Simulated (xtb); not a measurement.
# C4H11Ge (SMILES [CH2]C[CH](C)[GeH3]): GFN0-xTB

What is the energy change on altering one bond length of C4H11Ge at GFN0-xTB? 

The calculation is run with xtb 6.7.1.

8 further runs of the same task are left out: 8 set aside as unsound or not needed.

## Step 1: The molecule

C4H11Ge: 16 atoms, total charge 0, spin state doublet. SMILES: `[CH2]C[CH](C)[GeH3]`. The shape comes from GFN2-xTB, which is rough for such elements, and wasn't checked as a minimum. This is one conformer, not always the lowest.

Bond lengths: C1–C2 1.471 Å, C2–C3 1.536 Å, C3–C4 1.521 Å, C3–Ge5 1.993 Å, C1–H6 1.074 Å, C1–H7 1.076 Å, C2–H8 1.093 Å, C2–H9 1.101 Å, C3–H10 1.094 Å, C4–H11 1.090 Å, C4–H12 1.089 Å, C4–H13 1.089 Å, Ge5–H14 1.502 Å, Ge5–H15 1.494 Å, Ge5–H16 1.495 Å. Some angles: C1–C2–C3 110.2°, C2–C3–C4 111.6°, C2–C3–Ge5 107.5°, C4–C3–Ge5 112.5°, C1–C2–H8 110.1°, C1–C2–H9 111.1°, C3–C2–H8 109.4°, C3–C2–H9 108.7°, C2–C1–H6 121.0°, C2–C1–H7 118.9°.

## Step 2: Energy and forces at GFN0-xTB

mol.coord

```
$coord
     -0.813867247354      3.573434307145      1.354215535429  c
      0.940441103181      1.434150950501      1.629643118094  c
      0.845633543509     -0.251182396485     -0.731248421185  c
      2.391164951795     -2.649736177428     -0.380628636022  c
     -2.777519457975     -0.963193405722     -1.472266726435  ge
     -1.873115431990      4.268324397692      2.938807582712  h
     -0.662840335474      4.763999560182     -0.286123432530  h
      0.440873104875      0.314450427138      3.290995840558  h
      2.894871450314      2.098370786046      1.897228337341  h
      1.627810083753      0.818327001008     -2.318939619312  h
      4.359220224287     -2.204176551763      0.033164693487  h
      2.329125243124     -3.797990462534     -2.087372580000  h
      1.643551502371     -3.771458707744      1.175220676905  h
     -3.034994642455     -3.199665376955     -3.200553548234  h
     -4.120623403791      1.179000129154     -2.729161366446  h
     -4.189730688169     -1.612654480233      0.886999648377  h
$end
```

Started as:

```sh
xtb mol.coord --chrg 0 --uhf 1 --json --gfn 0 --grad > run.log
```

Output:

```text
* xtb version 6.7.1
[...]
          :  # basis functions                  48          :
[...]
          :  # electrons                        31          :
[...]
 Zeroth order Hamiltonian       ...        0 min,  0.000 sec (  9.963%)
[...]
         ::                     SUMMARY                     ::
         :::::::::::::::::::::::::::::::::::::::::::::::::::::
         :: total energy             -16.598460372881 Eh    ::
         :: gradient norm              0.019495273526 Eh/a0 ::
         :: HOMO-LUMO gap              5.269281811383 eV    ::
         ::.................................................::
         :: H0 energy                -16.729760867180 Eh    ::
         :: repulsion energy           0.233625491124 Eh    ::
         :: electrostat energy        -0.097689556332 Eh    ::
         :: -> Gsolv                   0.000000000000 Eh    ::
         ::    -> Gsasa                0.000000000000 Eh    ::
         ::    -> Gshift               0.000000000000 Eh    ::
         :: dispersion energy         -0.004635440492 Eh    ::
         :: short-range corr.          0.000000000000 Eh    ::
         :: add. restraining           0.000000000000 Eh    ::
         :: total charge              -0.000000000000 e     ::
         :::::::::::::::::::::::::::::::::::::::::::::::::::::
[...]
        16        1.0000           -0.3643048              -9.9132 (HOMO)
        17                         -0.1706623              -4.6440 (LUMO)
[...]
     #   Z          covCN         q      C6AA      α(0)
     1   6 c        2.844    -0.474    44.875    10.944
     2   6 c        3.838     0.007    22.894     6.891
     3   6 c        3.762    -0.241    28.391     7.687
     4   6 c        3.769    -0.351    31.282     8.067
     5  32 ge       3.758     0.629   173.873    23.514
     6   1 h        0.926     0.161     1.322     1.798
     7   1 h        0.926     0.160     1.325     1.800
     8   1 h        0.924     0.055     2.261     2.351
     9   1 h        0.923     0.061     2.183     2.311
    10   1 h        0.924     0.091     1.868     2.137
    11   1 h        0.925     0.114     1.663     2.017
    12   1 h        0.925     0.101     1.772     2.082
    13   1 h        0.925     0.103     1.754     2.071
    14   1 h        0.937    -0.144     7.384     4.249
[...]
     #   Z sym  total        # sym  WBO       # sym  WBO       # sym  WBO
 ---------------------------------------------------------------------------
     1   6 c    3.240 --     2 c    1.094     6 h    0.983     7 h    0.977
     2   6 c    3.989 --     1 c    1.094     3 c    0.966     8 h    0.963
                             9 h    0.938
     3   6 c    3.969 --     4 c    1.012     2 c    0.966    10 h    0.947
                             5 ge   0.934
     4   6 c    3.978 --     3 c    1.012    11 h    0.979    13 h    0.969
                            12 h    0.967
     5  32 ge   3.892 --     3 c    0.934    16 h    0.908    15 h    0.907
                            14 h    0.906
     6   1 h    0.988 --     1 c    0.983
     7   1 h    0.983 --     1 c    0.977
     8   1 h    0.979 --     2 c    0.963
     9   1 h    0.986 --     2 c    0.938
[...]
          | TOTAL ENERGY              -16.598460372881 Eh   |
          | GRADIENT NORM               0.019495273526 Eh/α |
          | HOMO-LUMO GAP               5.269281811383 eV   |
           -------------------------------------------------
[...]
```

Standard error:

```text
normal termination of xtb
```

Run time: 0.048 s. Hardware: 1 thread of Intel Xeon Platinum 8488C (Sapphire Rapids), shared host.

## Step 3: The distorted shape, same level

geom.xyz

```xyz
16

C     -0.11417     2.36587     0.05793
C      0.81417     1.23381     0.20368
C      0.76400     0.34197    -1.04565
C      1.58186    -0.92729    -0.86011
Ge    -1.15329    -0.03481    -1.43778
H     -0.67470     2.73359     0.89646
H     -0.03425     2.99589    -0.81010
H      0.54981     0.64129     1.08283
H      1.84841     1.58530     0.34528
H      1.17791     0.90793    -1.88582
H      2.62331    -0.69151    -0.64114
H      1.54903    -1.53492    -1.76328
H      0.86973    -1.99577     0.62190
H     -1.28954    -1.21830    -2.35235
H     -1.86403     1.09879    -2.10290
H     -1.90060    -0.37849    -0.18931
```

Started as:

```sh
xtb geom.xyz --gfn 0 --uhf 1 --grad -P 1 > xtb.out
```

Output:

```text
* xtb version 6.7.1
[...]
          :  # basis functions                  48          :
[...]
          :  # electrons                        31          :
[...]
 Zeroth order Hamiltonian       ...        0 min,  0.000 sec (  9.745%)
[...]
         ::                     SUMMARY                     ::
         :::::::::::::::::::::::::::::::::::::::::::::::::::::
         :: total energy             -16.498346986284 Eh    ::
         :: gradient norm              0.066632603827 Eh/a0 ::
         :: HOMO-LUMO gap              0.763700611004 eV    ::
         ::.................................................::
         :: H0 energy                -16.607226660951 Eh    ::
         :: repulsion energy           0.214572933416 Eh    ::
         :: electrostat energy        -0.100712660693 Eh    ::
         :: -> Gsolv                   0.000000000000 Eh    ::
         ::    -> Gsasa                0.000000000000 Eh    ::
         ::    -> Gshift               0.000000000000 Eh    ::
         :: dispersion energy         -0.004980598056 Eh    ::
         :: short-range corr.          0.000000000000 Eh    ::
         :: add. restraining           0.000000000000 Eh    ::
         :: total charge              -0.000000000000 e     ::
         :::::::::::::::::::::::::::::::::::::::::::::::::::::
[...]
        16        1.0000           -0.3642181              -9.9109 (HOMO)
        17        0.0000           -0.3361526              -9.1472 (LUMO)
[...]
     #   Z          covCN         q      C6AA      α(0)
     1   6 C        2.844    -0.477    44.984    10.957
     2   6 C        3.838     0.001    23.010     6.908
     3   6 C        3.762    -0.198    27.343     7.544
     4   6 C        2.844    -0.377    41.049    10.467
     5  32 Ge       3.758     0.629   173.867    23.514
     6   1 H        0.926     0.164     1.298     1.781
     7   1 H        0.926     0.163     1.310     1.790
     8   1 H        0.924     0.068     2.111     2.272
     9   1 H        0.923     0.065     2.140     2.288
    10   1 H        0.924     0.081     1.967     2.193
    11   1 H        0.925     0.144     1.430     1.870
    12   1 H        0.925     0.132     1.522     1.929
    13   1 H        0.000     0.006     7.349     4.957
    14   1 H        0.937    -0.138     7.105     4.168
[...]
     #   Z sym  total        # sym  WBO       # sym  WBO       # sym  WBO
 ---------------------------------------------------------------------------
     1   6 C    3.246 --     2 C    1.095     6 H    0.983     7 H    0.977
     2   6 C    3.989 --     1 C    1.095     3 C    0.963     8 H    0.960
                             9 H    0.937
     3   6 C    3.970 --     4 C    1.048     2 C    0.963     5 Ge   0.916
                            10 H    0.915
     4   6 C    3.807 --     3 C    1.048    11 H    0.987    12 H    0.975
                            13 H    0.686
     5  32 Ge   3.946 --     3 C    0.916    16 H    0.907    15 H    0.907
                            14 H    0.906
     6   1 H    0.988 --     1 C    0.983
     7   1 H    0.983 --     1 C    0.977
     8   1 H    0.984 --     2 C    0.960
     9   1 H    0.986 --     2 C    0.937
[...]
          | TOTAL ENERGY              -16.498346986284 Eh   |
          | GRADIENT NORM               0.066632603827 Eh/α |
          | HOMO-LUMO GAP               0.763700611004 eV   |
           -------------------------------------------------
[...]
```

Standard error:

```text
normal termination of xtb
```

It took 0.047 s on 1 thread of Intel Xeon Platinum 8488C (Sapphire Rapids), shared host.

## Step 4: Summary of results

Level: GFN0-xTB.

| quantity | value |
| --- | --- |
| first shape: total energy | -16.59846 Eh |
| first shape: dipole moment | 1.58 D |
| first shape: HOMO energy (partly filled) | -9.91 eV |
| first shape: LUMO energy | -4.64 eV |
| first shape: dispersion energy | -12.17 kJ/mol |
| first shape: largest force on an atom | 0.738 eV/Å |
| first shape: mean polarisability (D4 model) | 86.2 bohr³ |
| distorted shape: total energy | -16.49835 Eh |
| distorted shape: dipole moment | 4.82 D |
| distorted shape: HOMO energy (partly filled) | -9.91 eV |
| distorted shape: LUMO energy | -9.15 eV |
| distorted shape: dispersion energy | -13.08 kJ/mol |
| distorted shape: largest force on an atom | 2.722 eV/Å |
| distorted shape: mean polarisability (D4 model) | 90.8 bohr³ |
| energy change with the C4–H13 bond stretched from 1.089 to 1.961 Å | 2.724 eV |

**Reading.** With the C4–H13 bond stretched from 1.089 to 1.961 Å the energy rises by 2.72 eV (63 kcal/mol). The first shape isn't relaxed at this level, so the change isn't measured from a minimum. The largest force (first shape) is 0.74 eV/Å: the shape isn't a stationary point for this species at this level.
